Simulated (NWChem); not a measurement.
|  | SMILES | formula | geometry optimised at |
|---|---|---|---|
| A | S(F)F | SF2 | PBE0/def2-SVP |
| B | Br | HBr | PBE0/def2-SVP |
| C | OCCO | C2H6O2 | PBE0/def2-SVP |
| D | BrB(Br)Br | BBr3 | PBE0/def2-SVP |

Task: Rank by dipole moment, lowest first, as NWChem gives it at M06-2X/def2-TZVPD. Flexible species stand in one conformer each, which need not be the lowest.

Result: D (0.00 D), B (0.89 D), A (1.22 D), C (2.61 D)
